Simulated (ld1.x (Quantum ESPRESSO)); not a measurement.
# A PAW potential for rhodium, from input to tests

Task: generate the file, and judge it by its errors in other configurations, its logarithmic derivatives, its ghosts and its cutoff.

Method: ld1.x (Quantum ESPRESSO) 7.5, LDA (PW92), scalar-relativistic.

## (1) Starting point

The settings as typed:

```json
{"element": "rhodium (Rh, Z = 45)", "type": "PAW", "frozen core": "[Kr]", "valence charge": "9", "reference configuration": "4d8 5s1 5p0", "partial waves": "5s (bound): rcut 2.05, rcutus 2.30 bohr; 5s channel at 2.1 Ry: rcut 2.05, rcutus 2.30 bohr; 5p (bound, empty): rcut 3.50, rcutus 4.40 bohr; 5p channel at 0.75 Ry: rcut 3.50, rcutus 4.40 bohr; 4d (bound): rcut 1.55, rcutus 2.15 bohr; 4d channel at 2.95 Ry: rcut 1.55, rcutus 2.15 bohr", "local potential": "all-electron potential smoothed inside 4.15 bohr (lloc = -1)", "core correction": "Bessel-smoothed model core, default radius (core density twice the valence density)", "augmentation charge": "BESSEL, radius 1.25 bohr"}
```

The outer shells as boxes (Hund's rule for the drawing; the calculation is spin-unpolarised):

```
[Kr] core
4d [↑↓][↑↓][↑↓][↑ ][↑ ]
5s [↑ ]
5p [  ][  ][  ]
```

## (2) Generating the potential

The input, Rh.in:

```
 &input
   title='Rh', zed=45., rel=1, dft='PW', iswitch=3,
   config='[Kr] 4d8 5s1 5p0',
   nld=3, rlderiv=4.75, eminld=-2.0, emaxld=5.0, deld=0.02
 /
 &inputp
   pseudotype=3, lpaw=.true., tm=.true., lloc=-1, rcloc=4.15,
   nlcc=.true., new_core_ps=.true.,
   which_augfun='BESSEL', rmatch_augfun=1.25,
   file_pseudopw='Rh.UPF', file_wfcaegen='ae.wfc', file_wfcncgen='nc.wfc', file_beta='beta', file_chi='chi', file_wfcusgen='us.wfc'
 /
6
5S  1  0   1.00   0.00  2.05  2.30  0.0
5S  1  0   0.00   2.10  2.05  2.30  0.0
5P  2  1   0.00   0.00  3.50  4.40  0.0
5P  2  1   0.00   0.75  3.50  4.40  0.0
4D  3  2   8.00   0.00  1.55  2.15  0.0
4D  3  2   0.00   2.95  1.55  2.15  0.0
 &test
   configts(1)='4d8 5s1 5p0'
 /
```

Run with:

```sh
ld1.x < Rh.in > Rh.out
```

The output, Rh.out (without the banner and most projector matrices):

```text
     Program LD1 v.7.5
     --------------------------- All-electron run ----------------------------

     Rh
     scalar relativistic calculation

     atomic number is 45.00
     dft =PW   lsd =0 sic =0 latt =0  beta=0.20 tr2=1.0E-14
     Exchange-correlation= PW
                           (   1   4   0   0   0   0   0)
     mesh =1233 r(mesh) =  98.82371 a.u. xmin = -7.00 dx = 0.01250
     1 Ry =  13.60569312 eV, c = 137.03599908

     n l     nl                  e(Ry)          e(Ha)          e(eV)
     1 0     1S 1( 2.00)     -1691.1345      -845.5672    -23009.0565
     2 0     2S 1( 2.00)      -245.2353      -122.6177     -3336.5969
     2 1     2P 1( 6.00)      -219.9331      -109.9665     -2992.3419
     3 0     3S 1( 2.00)       -43.7842       -21.8921      -595.7149
     3 1     3P 1( 6.00)       -35.4662       -17.7331      -482.5421
     4 0     4S 1( 2.00)        -6.0675        -3.0338       -82.5531
     4 1     4P 1( 6.00)        -3.7140        -1.8570       -50.5322
     3 2     3D 1(10.00)       -22.1223       -11.0611      -300.9891
     4 2     4D 1( 8.00)        -0.4517        -0.2259        -6.1460
     5 0     5S 1( 1.00)        -0.3370        -0.1685        -4.5855
     5 1     5P 1( 0.00)        -0.0711        -0.0356        -0.9675

     final scf error:  8.7E-15 reached in  27 iterations

     Etot =   -9559.002682 Ry,   -4779.501341 Ha, -130056.857051 eV

     Ekin =    9897.133564 Ry,    4948.566782 Ha,  134657.362064 eV
     Encl =  -23082.383796 Ry,  -11541.191898 Ha, -314051.830480 eV
     Eh   =    3893.903589 Ry,    1946.951795 Ha,   52979.257288 eV
     Exc  =    -267.656039 Ry,    -133.828019 Ha,   -3641.645923 eV

     normalization and overlap integrals

     s(1S/1S) =  1.000000  <r> =   0.0327  <r2> =    0.0014  r(max) =   0.0211
     s(2S/2S) =  1.000000  <r> =   0.1421  <r2> =    0.0238  r(max) =   0.1201
     s(2P/2P) =  1.000000  <r> =   0.1238  <r2> =    0.0187  r(max) =   0.0959
     s(3S/3S) =  1.000000  <r> =   0.3914  <r2> =    0.1753  r(max) =   0.3520
     s(3P/3P) =  1.000000  <r> =   0.3910  <r2> =    0.1777  r(max) =   0.3433
     s(4S/4S) =  1.000000  <r> =   0.9792  <r2> =    1.0880  r(max) =   0.8766
     s(4P/4P) =  1.000000  <r> =   1.0811  <r2> =    1.3427  r(max) =   0.9449
     s(3D/3D) =  1.000000  <r> =   0.3707  <r2> =    0.1643  r(max) =   0.2918
     s(4D/4D) =  1.000000  <r> =   1.5959  <r2> =    3.1907  r(max) =   1.1541
     s(5S/5S) =  1.000000  <r> =   3.2529  <r2> =   12.2553  r(max) =   2.6336
     s(5P/5P) =  1.000000  <r> =   5.0040  <r2> =   30.1142  r(max) =   3.7842

     ------------------------ End of All-electron run ------------------------

     --------------------- Generating PAW atomic setup --------------------

      Generating local potential from pseudized AE potential:
      Matching radius rcloc =   4.1500

      Local pseudo, rcloc= 4.130 Estimated cut-off energy=     1.44 Ry

      Computing core charge for nlcc:

       r > 0.98 : true rho core
      Core charge pseudized with two Bessel functions
      Integrated core pseudo-charge :  11.27
      Wfc-us  5S rcutus= 2.324  Estimated cut-off energy=     7.86 Ry
      Wfc-us  5S rcutus= 2.324  Estimated cut-off energy=    11.86 Ry
      Wfc-us  5P rcutus= 4.452  Estimated cut-off energy=     3.86 Ry
      Wfc-us  5P rcutus= 4.452  Estimated cut-off energy=     7.56 Ry
      Wfc-us  4D rcutus= 2.156  Estimated cut-off energy=    25.18 Ry
      Wfc-us  4D rcutus= 2.156  Estimated cut-off energy=    22.15 Ry

     Required augmentation: BESSEL   radius:    1.250000
     Suggested rho cutoff for augmentation:  62.57 Ry

     Estimated PAW energy = -299.410987 Ryd

     The PAW screened D coefficients
     0.04943     0.15834     0.00000     0.00000     0.00000     0.00000
     0.15834     0.24442     0.00000     0.00000     0.00000     0.00000
     0.00000     0.00000     0.03019     0.03694     0.00000     0.00000
     0.00000     0.00000     0.03694    -0.00139     0.00000     0.00000
     0.00000     0.00000     0.00000     0.00000    -2.15643    -0.02450
     0.00000     0.00000     0.00000     0.00000    -0.02450     0.32812

     The PAW descreened D coefficients (US)
    -0.01145     0.04881     0.00000     0.00000     0.00000     0.00000
     0.04881     0.06522     0.00000     0.00000     0.00000     0.00000
     0.00000     0.00000    -0.23137    -0.41590     0.00000     0.00000
     0.00000     0.00000    -0.41590    -0.76832     0.00000     0.00000
     0.00000     0.00000     0.00000     0.00000    -0.90793     0.91271
     0.00000     0.00000     0.00000     0.00000     0.91271     0.85318

     ------------------- End of pseudopotential generation -------------------

     [... the all-electron block is printed once more ...]


     Computing logarithmic derivative in   4.76886
     Computing logarithmic derivative in   4.76886
     Computing the partial wave expansion
     R is outside the sphere for l=    0 j= 0.00
     R is outside the sphere for l=    0 j= 0.00
     R is outside the sphere for l=    1 j= 0.00
     R is outside the sphere for l=    1 j= 0.00
     R is outside the sphere for l=    2 j= 0.00
     R is outside the sphere for l=    2 j= 0.00

     ---------------------- Testing the pseudopotential ----------------------

     Rh
     scalar relativistic calculation

     atomic number is 45.00   valence charge is  9.00
     dft = SLA  PW   NOGX NOGC   lsd =0 sic =0 latt =0  beta=0.20 tr2=1.0E-14
     mesh =1233 r(mesh) =  98.82371 xmin = -7.00 dx = 0.01250

     n l     nl             e AE (Ry)        e PS (Ry)    De AE-PS (Ry)
     3 2     4D   1( 8.00)       -0.45172       -0.45172        0.00000
     1 0     5S   1( 1.00)       -0.33703       -0.33703        0.00000
     2 1     5P   1( 0.00)       -0.07111       -0.07111        0.00000

     eps = 6.2E-15  iter =  1

     Etot =   -9559.002682 Ry,   -4779.501341 Ha, -130056.857051 eV
     Etotps =  -299.410987 Ry,    -149.705493 Ha,   -4073.694001 eV

     Ekin =     100.970454 Ry,      50.485227 Ha,    1373.773009 eV
     Encl =    -175.386632 Ry,     -87.693316 Ha,   -2386.256698 eV
     Ehrt =      42.661230 Ry,      21.330615 Ha,     580.435610 eV
     Ecxc =    -267.656038 Ry,    -133.828019 Ha,   -3641.645922 eV
     (Ecc =     -18.547339 Ry,      -9.273669 Ha,    -252.349402 eV)

     ---------------------- End of pseudopotential test ----------------------
```

It took 3.8 s on 1 thread of Neoverse-V1, shared host. This counts the later configuration tests of the new file too.

Partial waves on a coarse radial grid (AE all-electron, PS pseudo):

```csv
r (bohr),5s AE,5s PS
0.220,0.1172,0.0216
0.440,0.0195,0.0497
0.660,-0.2437,0.0896
0.880,-0.2432,0.1440
1.100,-0.0811,0.2125
1.320,0.1175,0.2916
1.540,0.2926,0.3751
1.760,0.4262,0.4553
1.980,0.5183,0.5243
2.200,0.5751,0.5754
2.420,0.6041,0.6041
2.640,0.6121,0.6121
2.860,0.6046,0.6046
3.080,0.5861,0.5861
3.300,0.5601,0.5601
3.520,0.5292,0.5292
3.740,0.4955,0.4955
3.960,0.4604,0.4604
4.180,0.4252,0.4252
4.400,0.3906,0.3906
4.620,0.3572,0.3572
4.840,0.3253,0.3253
5.060,0.2953,0.2953
5.280,0.2672,0.2672
5.500,0.2411,0.2411
5.720,0.2170,0.2170
```

(Part 1 of 2 ends here.)
